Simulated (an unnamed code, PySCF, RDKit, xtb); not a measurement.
**GeSbH3F+: a search for the lowest isomer**

Task: start from the formula GeSbH3F+ (charge +1), draw up candidate structures, narrow them down in stages, and characterise the one that lies lowest at 298.15 K.

The funnel: GFN2-xTB relaxations, single points with a density functional, relaxations at B3LYP-D3(BJ)/def2-SVP, harmonic vibrations, and a last energy at a higher level. All values are calculated.

6 further runs of the same task are left out: 6 set aside as unsound or not needed.

**1. Possible bonding patterns**

All bonding patterns within simple valence rules are listed by program: one Lewis structure each, at most two rings and one unusual centre or charged pair. O–O, O–halogen and N–halogen bonds and N–N–N chains are not drawn. That gives 6 candidates.

```tsv
label	SMILES	spin
c312	[F][SbH2+][GeH]	singlet
c332	[F][SbH+]=[GeH2]	singlet
c366	[F][Ge][SbH3+]	singlet
c499	[F][SbH2+][GeH]	triplet
c512	[F][GeH]=[SbH2+]	singlet
c565	[F][Ge][SbH3+]	triplet
```

Candidates are built by distance geometry, with a force field where one applies, in up to four conformers (letters a to d). 15 starts with atoms placed at random are added, to find patterns that the rules miss.

**2. First filter: tight binding**

All 23 starts are relaxed the same way. One of them, c565a (enumerated, embedded by distance geometry and UFF), in full:

Input file start.xyz:

```xyz
6
c565a
F     -2.490411    -2.907816     0.327624
Ge    -1.148277    -3.185937     1.393508
Sb     0.451018    -1.137496     1.386178
H      0.823905    -1.226850    -0.364369
H      1.606649    -1.825462     2.527198
H     -0.711179     0.042066     1.908929
```

Launch:

```sh
$ xtb start.xyz --gfn 2 --opt --chrg 1 --uhf 2
```

The log of the run (excerpt; [...] marks lines left out):

```text
* xtb version 6.7.1
[...]
          :  # basis functions                  27          :
[...]
          :  # electrons                        18          :
[...]
          :  Hamiltonian                  GFN2-xTB          :
[...]
          :  net charge                          1          :
          :  unpaired electrons                  2          :
[...]
   *** convergence criteria satisfied after 28 iterations ***
[...]
   *** GEOMETRY OPTIMIZATION CONVERGED AFTER 65 ITERATIONS ***
[...]
   *** convergence criteria satisfied after 3 iterations ***
[...]
         ::                     SUMMARY                     ::
         :::::::::::::::::::::::::::::::::::::::::::::::::::::
         :: total energy              -9.939841374981 Eh    ::
         :: gradient norm              0.000565810566 Eh/a0 ::
         :: HOMO-LUMO gap              2.440990245350 eV    ::
         ::.................................................::
         :: SCC energy                -9.947839982857 Eh    ::
         :: -> isotropic ES            0.095112164899 Eh    ::
         :: -> anisotropic ES         -0.003187522734 Eh    ::
         :: -> anisotropic XC          0.000053735852 Eh    ::
         :: -> dispersion             -0.003235055437 Eh    ::
         :: repulsion energy           0.007998607876 Eh    ::
         :: add. restraining           0.000000000000 Eh    ::
         :: total charge               1.000000000000 e     ::
         :::::::::::::::::::::::::::::::::::::::::::::::::::::
[...]
        10        1.0000           -0.5443050             -14.8113 (HOMO)
        11                         -0.4546003             -12.3703 (LUMO)
[...]
     #   Z          covCN         q      C6AA      α(0)
     1   9 F        0.715    -0.213    11.377     3.983
     2  32 Ge       1.613     0.509   243.895    32.685
     3  51 Sb       2.458     0.435   361.371    36.423
     4   1 H        0.928     0.119     1.625     1.993
     5   1 H        0.351     0.044     5.239     4.119
     6   1 H        0.940     0.107     1.725     2.053
[...]
     #   Z sym  total        # sym  WBO       # sym  WBO       # sym  WBO
 ---------------------------------------------------------------------------
     1   9 F    1.363 --     2 Ge   1.317
     2  32 Ge   2.377 --     1 F    1.317     5 H    0.496     3 Sb   0.453
     3  51 Sb   2.279 --     6 H    0.794     4 H    0.755     2 Ge   0.453
                             5 H    0.253
     4   1 H    0.969 --     3 Sb   0.755
     5   1 H    0.886 --     2 Ge   0.496     3 Sb   0.253
     6   1 H    0.984 --     3 Sb   0.794
 ---------------------------------------------------------------------------
[...]
molecular dipole:
                 x           y           z       tot (Debye)
 q only:        0.221      -3.868       1.149
   full:       -0.396      -4.065       0.720      10.540
molecular quadrupole (traceless):
[...]
          | TOTAL ENERGY               -9.939841374981 Eh   |
          | GRADIENT NORM               0.000565810566 Eh/α |
          | HOMO-LUMO GAP               2.440990245350 eV   |
           -------------------------------------------------
[...]
```

**3. The minima found**

23 of the 23 relaxations converged; 4 ended on a minimum already found. 19 distinct structures remain:

```tsv
label	start	SMILES after	spin	energy (kcal/mol)	note
c178	random	[GeH][F][SbH2] ‡	singlet	0.0	
c663	random	[GeH][F][SbH2] ‡	singlet	0.0	
c488	random	[F][Ge][SbH].[H][H] ‡	singlet	0.0	fell apart
c841	random	[F][Ge].[SbH3] ‡	singlet	1.0	loosely bound
c366a	drawn	[F][Ge][SbH3+]	singlet	2.0	
c512a	drawn	[F][GeH][SbH2] ‡	singlet	3.9	
c304	random	[F][Ge][H][SbH2] ‡	singlet	3.9	H-bridged
c896	random	[F][Sb][GeH].[H][H] ‡	singlet	12.9	fell apart
c897	random	[F][GeH2][SbH] ‡	singlet	13.1	
c577	random	[FH].[GeH][SbH] ‡	singlet	22.8	fell apart
c435	random	[FH].[GeH][SbH] ‡	singlet	23.5	fell apart
c688	random	[FH].[GeH][SbH] ‡	singlet	24.8	fell apart
c312a	drawn	[F][SbH2+][GeH]	singlet	27.0	
c813	random	[FH].[GeH2][Sb] ‡	singlet	28.8	fell apart
c332a	drawn	[F][SbH][GeH2] ‡	singlet	31.7	
c568	random	[FH].[Ge][Sb].[H][H] ‡	singlet	34.2	fell apart
c565a	drawn	[F][GeH][SbH2] ‡	triplet	47.8	bonds changed
c565b	drawn	[F][Ge][SbH2].[H] ‡	triplet	48.1	loosely bound
c499a	drawn	[F][SbH2+][GeH]	triplet	82.5
```

‡ marks the bonded skeleton alone, with all bonds drawn single: no Lewis structure was assigned that passes a check against the bond lengths.

GFN2-xTB has no spin polarisation, so it can't rank spin states and is rough for open shells.

**4. Screening with a density functional**

A choice of the minima (the low ones first, few conformers of a pattern, up to a cap) and the lowest that fell apart get a single point at r2SCAN-D4/def2-SVP on the tight-binding geometry, and one at HF/STO-3G for comparison. The lowest singlets are also tried as triplets at the same geometry (label ending in t). The first, c178:

Input file input.yaml:

```yaml
crystal:
  periodic: [false, false, false]
  atoms:
    - {symbol: F, position_ang: [-0.214626, -0.070759, 0.625338]}
    - {symbol: Ge, position_ang: [-2.108079, -0.627120, 0.974832]}
    - {symbol: Sb, position_ang: [1.948384, 0.743357, 0.130008]}
    - {symbol: H, position_ang: [1.225697, 2.222162, 0.539433]}
    - {symbol: H, position_ang: [-2.506250, 0.613052, 0.009475]}
    - {symbol: H, position_ang: [1.289424, 0.887858, -1.425897]}
basis:
  gaussian:
    orbitals: def2-SVP
total_charge: 1
hamiltonian:
  xc: {name: r2SCAN}
  dispersion: d4
scf:
  lower_state_search: "off"
output:
  orbitals: {seedname: orbitals}
```

Launch:

```sh
$ dft run input.yaml --threads 1 --pin off --max-ram 2610MiB --events-out events.jsonl --progress --plain --runs-dir runs
```

The log of the run (excerpt; [...] marks lines left out):

```text
Warning: RAYON_NUM_THREADS=1 ignored (pool sized by the plan → 1); use --threads N
Functional definition: r2SCAN
  name "r2SCAN"
[...]
989 factors; their error is unknown
[...]
mean field -65805.08136358 eV, -2418.2921358255 hartree, gradient 2.9e-6 eV, S^2 0.000000; 0 other end points of the search recorded, 0 dependent functions left out
reference -65805.08137437 eV, -2418.2921362221 hartree; 33, 33 occupied and 54, 54 virtual orbitals, 989 factors
Total energy: -65805.10564677 eV, -2418.2930282161 hartree
Checks for a lower state left out: stability, starts, cluster_reference, orbital_swaps, neighbouring_geometries, increment
```

Wall time 4.2 s (1 thread of Intel Xeon at 2.50GHz (Skylake/Cascade Lake), shared host).

Relative energies in kcal/mol, each column from its lowest structure that stays in one piece:

```tsv
label	SMILES	spin	GFN2-xTB	HF/STO-3G	r2SCAN-D4/def2-SVP
c366a	[F][Ge][SbH3+]	singlet	2.0	0.0	0.0
c841	[F][Ge].[SbH3] ‡	singlet	1.0	48.2	2.7
c512a	[F][GeH][SbH2] ‡	singlet	3.9	20.8	7.0
c304	[F][Ge][H][SbH2] ‡	singlet	3.9	46.6	7.1
c663	[GeH][F][SbH2] ‡	singlet	0.0	49.4	19.2
c897	[F][GeH2][SbH] ‡	singlet	13.1	21.7	19.2
c178	[GeH][F][SbH2] ‡	singlet	0.0	50.1	19.5
c312a	[F][SbH2+][GeH]	singlet	27.0	44.0	35.3
c488	[F][Ge][SbH].[H][H] ‡	singlet	0.0	76.9	38.6
c332a	[F][SbH][GeH2] ‡	singlet	31.7	97.0	50.0
c565a	[F][GeH][SbH2] ‡	triplet	47.8	89.4	53.3
c565b	[F][Ge][SbH2].[H] ‡	triplet	48.1	88.0	53.5
c366at	[F][Ge][SbH3+]	triplet	–	–	61.4
c841t	[F][Ge].[SbH3] ‡	triplet	–	–	72.6
```

‡ marks the bonded skeleton alone, with all bonds drawn single: no Lewis structure was assigned that passes a check against the bond lengths.

**5. Third filter: density-functional geometries**

6 candidates are relaxed at B3LYP-D3(BJ)/def2-SVP (chosen among the lowest in one piece). The first, c366a:

Input file input.yaml:

```yaml
crystal:
  periodic: [false, false, false]
  atoms:
    - {symbol: F, position_ang: [-2.598782, -2.873312, 0.302348]}
    - {symbol: Ge, position_ang: [-1.541884, -3.681132, 1.433952]}
    - {symbol: Sb, position_ang: [0.288186, -1.455951, 1.430854]}
    - {symbol: H, position_ang: [0.940778, -0.982856, -0.026240]}
    - {symbol: H, position_ang: [1.689625, -1.297021, 2.318223]}
    - {symbol: H, position_ang: [-0.336061, 0.037639, 1.820980]}
basis:
  gaussian:
    orbitals: def2-SVP
total_charge: 1
hamiltonian:
  xc: {name: B3LYP}
  dispersion: d3bj
scf:
  lower_state_search: "off"
relax:
  f_tol: 0.003
```

Launch:

```sh
$ dft run input.yaml --threads 1 --pin off --max-ram 2610MiB --events-out events.jsonl --progress --plain --runs-dir runs
```

The log of the run (excerpt; [...] marks lines left out):

```text
Warning: RAYON_NUM_THREADS=1 ignored (pool sized by the plan → 1); use --threads N
[...]
Functional definition: B3LYP
  name "B3LYP"
[...]
1005 factors; integrals over basis functions are off by at most 3.1e-4 eV
[...]
mean field -65808.38077880 eV, -2418.4133870984 hartree, gradient 5.5e-6 eV, S^2 0.000000; 0 other end points of the search recorded, 0 dependent functions left out
[...]
reference -65808.38101595 eV, -2418.4133958135 hartree; 33, 33 occupied and 54, 54 virtual orbitals, 1005 factors
relax step   1: F+E_penalty+E_count = -65808.62642159 eV  Δ(F+E_penalty+E_count) = +0.000e0 eV  max|allowed force component| = 5.652e-1 eV/Å  Δτ_max = 0.0000 Å  (15 SCF iters, accepted)
[...]
relax step   7: F+E_penalty+E_count = -65808.72613973 eV  Δ(F+E_penalty+E_count) = -5.086e-4 eV  max|allowed force component| = 2.005e-2 eV/Å  Δτ_max = 0.0155 Å  (14 SCF iters, accepted)
[...]
relax step   8: F+E_penalty+E_count = -65808.72619303 eV  Δ(F+E_penalty+E_count) = -5.330e-5 eV  max|allowed force component| = 1.570e-3 eV/Å  Δτ_max = 0.0045 Å  (13 SCF iters, accepted)
Total energy: -65808.72643297 eV, -2418.4260896547 hartree
Atom 0 at    -2.524622    -2.822756     0.313538 Å, force    -0.000754     0.000588    -0.001237 eV/Å
Atom 1 at    -1.544701    -3.698871     1.441488 Å, force     0.000998    -0.000157     0.000965 eV/Å
Atom 2 at     0.311116    -1.401175     1.426296 Å, force    -0.000280     0.001570    -0.000628 eV/Å
Atom 3 at     0.911961    -1.031432    -0.112561 Å, force    -0.000707    -0.000668     0.000738 eV/Å
Atom 4 at     1.717308    -1.360919     2.366513 Å, force     0.000439    -0.000107     0.000206 eV/Å
Atom 5 at    -0.429201     0.062519     1.844843 Å, force     0.000304    -0.001226    -0.000044 eV/Å
Dipole moment:     0.170538    -0.330861     0.293298 e Å
Checks for a lower state left out: stability, starts, cluster_reference, orbital_swaps, neighbouring_geometries, increment
```

Run time: 58 s. Hardware: 1 thread of Intel Xeon at 2.50GHz (Skylake/Cascade Lake), shared host.

Energy change by step (eV): 0.0000, 0.0721, -0.0839, -0.0810, -0.0964, -0.0992, -0.0997, -0.0998.

After the run. Bond lengths: F1–Ge2 1.732 Å, Ge2–Sb3 2.954 Å, Sb3–H4 1.693 Å, Sb3–H5 1.692 Å, Sb3–H6 1.693 Å. Angles: F1–Ge2–Sb3 87.6°, Ge2–Sb3–H4 113.4°, Ge2–Sb3–H5 122.5°, Ge2–Sb3–H6 113.4°, H4–Sb3–H5 101.8°, H4–Sb3–H6 101.0°, H5–Sb3–H6 101.9°.

**6. Ranking at B3LYP-D3(BJ)/def2-SVP**

```tsv
label	spin	r2SCAN-D4/def2-SVP (kcal/mol)	B3LYP-D3(BJ)/def2-SVP, relaxed (kcal/mol)	time	note
c366a	singlet	0.0	0.0	58 s	
c304	singlet	7.1	2.0	2.3 min	rearranged to [F][Ge].[SbH3] ‡
c841	singlet	2.7	2.4	59 s	
c512a	singlet	7.0	5.6	96 s	
c897	singlet	19.2	7.0	91 s	rearranged to [F]1[GeH2][SbH]1 ‡
c663	singlet	19.2	9.8	4.1 min
```

‡ marks the bonded skeleton alone, with all bonds drawn single: no Lewis structure was assigned that passes a check against the bond lengths.

c366a: Bond lengths: F1–Ge2 1.732 Å, Ge2–Sb3 2.954 Å, Sb3–H4 1.693 Å, Sb3–H5 1.692 Å, Sb3–H6 1.693 Å. Angles: F1–Ge2–Sb3 87.6°, Ge2–Sb3–H4 113.4°, Ge2–Sb3–H5 122.5°, Ge2–Sb3–H6 113.4°, H4–Sb3–H5 101.8°, H4–Sb3–H6 101.0°, H5–Sb3–H6 101.9°.

c304: Bond lengths: F1–Ge2 1.726 Å, Sb3–H4 1.782 Å, Sb3–H5 1.782 Å, Sb3–H6 1.723 Å. Angles: H4–Sb3–H5 80.8°, H4–Sb3–H6 87.9°, H5–Sb3–H6 87.9°.

c841: Bond lengths: F1–Ge2 1.724 Å, Sb3–H4 1.786 Å, Sb3–H5 1.719 Å, Sb3–H6 1.786 Å. Angles: H4–Sb3–H5 88.7°, H4–Sb3–H6 80.0°, H5–Sb3–H6 88.7°.

c512a: Bond lengths: F1–Ge2 1.714 Å, Ge2–Sb3 2.653 Å, Ge2–H4 1.549 Å, Sb3–H5 1.723 Å, Sb3–H6 1.724 Å. Angles: F1–Ge2–Sb3 114.3°, F1–Ge2–H4 106.3°, Sb3–Ge2–H4 139.2°, Ge2–Sb3–H5 83.5°, Ge2–Sb3–H6 84.7°, H5–Sb3–H6 92.2°.

**7. Harmonic analysis of the finalists**

The lowest few in one piece go on as finalists (c897, c663 drop out). Harmonic vibrations at B3LYP-D3(BJ)/def2-SVP test each finalist and give the zero-point energy and the thermal terms. The first, c366a:

Input file input.yaml:

```yaml
crystal:
  periodic: [false, false, false]
  atoms:
    - {symbol: F, position_ang: [-2.524622, -2.822756, 0.313538]}
    - {symbol: Ge, position_ang: [-1.544701, -3.698871, 1.441488]}
    - {symbol: Sb, position_ang: [0.311116, -1.401175, 1.426296]}
    - {symbol: H, position_ang: [0.911961, -1.031432, -0.112561]}
    - {symbol: H, position_ang: [1.717308, -1.360919, 2.366513]}
    - {symbol: H, position_ang: [-0.429201, 0.062519, 1.844843]}
basis:
  gaussian:
    orbitals: def2-SVP
scf:
  lower_state_search: "off"
hamiltonian:
  xc: {name: B3LYP}
  dispersion: d3bj
total_charge: 1
magnetization:
  spin_polarized: false
phonons: {}
```

Launch:

```sh
$ dft run input.yaml --threads 1 --pin off --max-ram 2610MiB --events-out events.jsonl --progress --plain --runs-dir runs
```

The log of the run (excerpt; [...] marks lines left out):

```text
Warning: RAYON_NUM_THREADS=1 ignored (pool sized by the plan → 1); use --threads N
[... 2 set-up lines as earlier in the session ...]
[...]
1007 factors; integrals over basis functions are off by at most 2.9e-4 eV
[...]
mean field -65808.48094844 eV, -2418.4170682646 hartree, gradient 5.2e-6 eV, S^2 0.000000; 0 other end points of the search recorded, 0 dependent functions left out
[...]
reference -65808.48118919 eV, -2418.4170771119 hartree; 33, 33 occupied and 54, 54 virtual orbitals, 1007 factors
[...]
1007 factors; integrals over basis functions are off by at most 2.9e-4 eV
mean field -65808.48087951 eV, -2418.4170657315 hartree, gradient 1.8e-6 eV, S^2 0.000000; 0 other end points of the search recorded, 0 dependent functions left out
[...]
reference -65808.48112031 eV, -2418.4170745809 hartree; 33, 33 occupied and 54, 54 virtual orbitals, 1007 factors
[...]
reference -65808.48117672 eV, -2418.4170766539 hartree; 33, 33 occupied and 54, 54 virtual orbitals, 1007 factors
Total energy: -65808.72642864 eV, -2418.4260894955 hartree
Atom 0 at    -2.524622    -2.822756     0.313538 Å, force    -0.000761     0.000559    -0.001212 eV/Å
Atom 1 at    -1.544701    -3.698871     1.441488 Å, force     0.001010    -0.000129     0.000949 eV/Å
Atom 2 at     0.311116    -1.401175     1.426296 Å, force    -0.000343     0.001531    -0.000697 eV/Å
Atom 3 at     0.911961    -1.031432    -0.112561 Å, force    -0.000684    -0.000660     0.000734 eV/Å
Atom 4 at     1.717308    -1.360919     2.366513 Å, force     0.000458    -0.000105     0.000247 eV/Å
Atom 5 at    -0.429201     0.062519     1.844843 Å, force     0.000320    -0.001195    -0.000021 eV/Å
Dipole moment:     0.170537    -0.330861     0.293298 e Å
Vibrations: 43.27 92.90 159.33 235.33 278.04 719.57 753.08 813.33 813.79 2022.91 2049.39 2054.08 cm⁻¹, zero-point energy 0.622091 eV
Checks for a lower state left out: stability, starts, cluster_reference, orbital_swaps, neighbouring_geometries, increment
```

Wall time 3.7 min (1 thread of Intel Xeon at 2.50GHz (Skylake/Cascade Lake), shared host).

**8. Zero-point energy and free-energy terms**

At 298.15 K and 1 atm, ideal gas, rigid rotor and harmonic oscillator:

```tsv
label	SMILES	spin	point group	lowest mode (cm⁻¹)	zero-point (kcal/mol)	G − E (kcal/mol)
c366a	[F][Ge][SbH3+]	singlet	Cs	43	14.3	-6.5
c304	[F][Ge].[SbH3] ‡	singlet	Cs	80	14.0	-6.1
c841	[F][Ge].[SbH3] ‡	singlet	Cs	108	13.9	-6.0
c512a	[F][GeH][SbH2] ‡	singlet	C1	88	14.4	-6.0
```

Chiral structures get −RT ln 2 for their mirror image.

‡ marks the bonded skeleton alone, with all bonds drawn single: no Lewis structure was assigned that passes a check against the bond lengths.

**9. Energies at the top level**

Each finalist gets a single point at CCSD(T)/def2-TZVP.

c366a, CCSD(T)/def2-TZVP:

Input file input.yaml:

```yaml
crystal:
  periodic: [false, false, false]
  atoms:
    - symbol: F
      position_ang: [-2.524622, -2.822756, 0.313538]
    - symbol: Ge
      position_ang: [-1.544701, -3.698871, 1.441488]
    - symbol: Sb
      position_ang: [0.311116, -1.401175, 1.426296]
    - symbol: H
      position_ang: [0.911961, -1.031432, -0.112561]
    - symbol: H
      position_ang: [1.717308, -1.360919, 2.366513]
    - symbol: H
      position_ang: [-0.429201, 0.062519, 1.844843]
basis:
  gaussian: {orbitals: def2-TZVP}
total_charge: 1
correlation: {method: ccsd_t, frozen_orbitals: {Ge: 9, H: 0, Sb: 4, F: 1}}
```

Launch:

```sh
$ dft run input.yaml --threads 1 --pin off --max-ram 2610MiB --events-out events.jsonl --progress --plain --runs-dir runs
```

The log of the run (excerpt; [...] marks lines left out):

```text
Warning: RAYON_NUM_THREADS=1 ignored (pool sized by the plan → 1); use --threads N
Functional definition: HF
  name "HF"
[...]
1144 factors; integrals over basis functions are off by at most 8.0e-4 eV
[...]
mean field -65732.28330974 eV, -2415.6168566909 hartree, gradient 1.5e-6 eV, S^2 0.000000; 0 other end points of the search recorded, 0 dependent functions left out
14 core orbitals not correlated: weight in the atoms' cores, before any rotation towards them, 1.000 or more for the frozen orbitals, at most 0.000 for the correlated occupied ones
reference -65732.28330974 eV, -2415.6168566909 hartree; 19, 19 occupied and 114, 114 virtual orbitals, 1144 factors
second order -22.01910985 eV of doubles, -0.00000000 eV of singles
cycle   1  -21.53693194 eV  change    4.8e-1 eV  update   1.3e-1
[...]
cycle  10  -22.29968061 eV  change   -4.1e-5 eV  update   1.9e-5
perturbative correction -0.71024850 eV, -0.0261011509 hartree
Total energy: -65755.29323884 eV, -2416.4624559888 hartree
```

It took 2.3 min on 1 thread of Intel Xeon at 2.50GHz (Skylake/Cascade Lake), shared host; peak memory 1.1 GiB.

**10. c304 at CCSD(T)/def2-TZVP**

Input file input.yaml:

```yaml
crystal:
  periodic: [false, false, false]
  atoms:
    - {symbol: F, position_ang: [0.808431, 1.159188, 2.172949]}
    - {symbol: Ge, position_ang: [-0.420749, 1.426695, 0.991598]}
    - {symbol: Sb, position_ang: [-0.137725, -1.567015, -0.027188]}
    - {symbol: H, position_ang: [0.587940, 0.035126, -0.311873]}
    - {symbol: H, position_ang: [-1.017383, -0.631766, 1.208585]}
    - {symbol: H, position_ang: [-1.376254, -1.134977, -1.144982]}
basis:
  gaussian:
    orbitals: def2-TZVP
correlation:
  method: ccsd_t
  frozen_orbitals: {Ge: 9, H: 0, Sb: 4, F: 1}
total_charge: 1
```

Launch:

```sh
$ dft run input.yaml --threads 1 --pin off --max-ram 2610MiB --events-out events.jsonl --progress --plain --runs-dir runs
```

The log of the run (excerpt; [...] marks lines left out):

```text
Warning: RAYON_NUM_THREADS=1 ignored (pool sized by the plan → 1); use --threads N
[... 2 set-up lines as earlier in the session ...]
[...]
1148 factors; integrals over basis functions are off by at most 9.5e-4 eV
[...]
mean field -65731.88160157 eV, -2415.6020941883 hartree, gradient 7.2e-6 eV, S^2 0.000000; 0 other end points of the search recorded, 0 dependent functions left out
14 core orbitals not correlated: weight in the atoms' cores, before any rotation towards them, 1.000 or more for the frozen orbitals, at most 0.000 for the correlated occupied ones
reference -65731.88160157 eV, -2415.6020941883 hartree; 19, 19 occupied and 114, 114 virtual orbitals, 1148 factors
second order -22.27110996 eV of doubles, -0.00000000 eV of singles
cycle   1  -21.72921937 eV  change    5.4e-1 eV  update   1.3e-1
[...]
cycle  11  -22.48865013 eV  change    3.6e-5 eV  update   1.1e-5
perturbative correction -0.74323405 eV, -0.0273133476 hartree
Total energy: -65755.11348576 eV, -2416.4558501848 hartree
```

Run time: 1.8 min. Hardware: 1 thread of Intel Xeon at 2.50GHz (Skylake/Cascade Lake), shared host; peak memory 1.1 GiB.

**11. Putting it together**

Energies in kcal/mol from c366a; G adds the thermal terms to the CCSD(T)/def2-TZVP energy.

```tsv
label	SMILES	spin	B3LYP-D3(BJ)/def2-SVP	HF/def2-TZVP	MP2/def2-TZVP	CCSD(T)/def2-TZVP	G	share at equilibrium	T1
c366a	[F][Ge][SbH3+]	singlet	0.0	0.0	0.0	0.0	0.0	99.0 %	0.015
c512a	[F][GeH][SbH2] ‡	singlet	5.6	5.0	0.0	2.2	2.7	1.0 %	0.016
c304	[F][Ge].[SbH3] ‡	singlet	2.0	9.3	3.5	4.1	4.6	< 0.1 %	0.016
c841	[F][Ge].[SbH3] ‡	singlet	2.4	10.3	4.1	4.8	5.3	< 0.1 %	0.016
```

‡ marks the bonded skeleton alone, with all bonds drawn single: no Lewis structure was assigned that passes a check against the bond lengths.

Lowest found: c366a, `[F][Ge][SbH3+]`, a singlet of point group Cs. Bond lengths: F1–Ge2 1.732 Å, Ge2–Sb3 2.954 Å, Sb3–H4 1.693 Å, Sb3–H5 1.692 Å, Sb3–H6 1.693 Å. Angles: F1–Ge2–Sb3 87.6°, Ge2–Sb3–H4 113.4°, Ge2–Sb3–H5 122.5°, Ge2–Sb3–H6 113.4°, H4–Sb3–H5 101.8°, H4–Sb3–H6 101.0°, H5–Sb3–H6 101.9°.

```xyz
6

F    -2.5246   -2.8228    0.3135
Ge   -1.5447   -3.6989    1.4415
Sb    0.3111   -1.4012    1.4263
H     0.9120   -1.0314   -0.1126
H     1.7173   -1.3609    2.3665
H    -0.4292    0.0625    1.8448
```

(Part 1 of 2 ends here.)
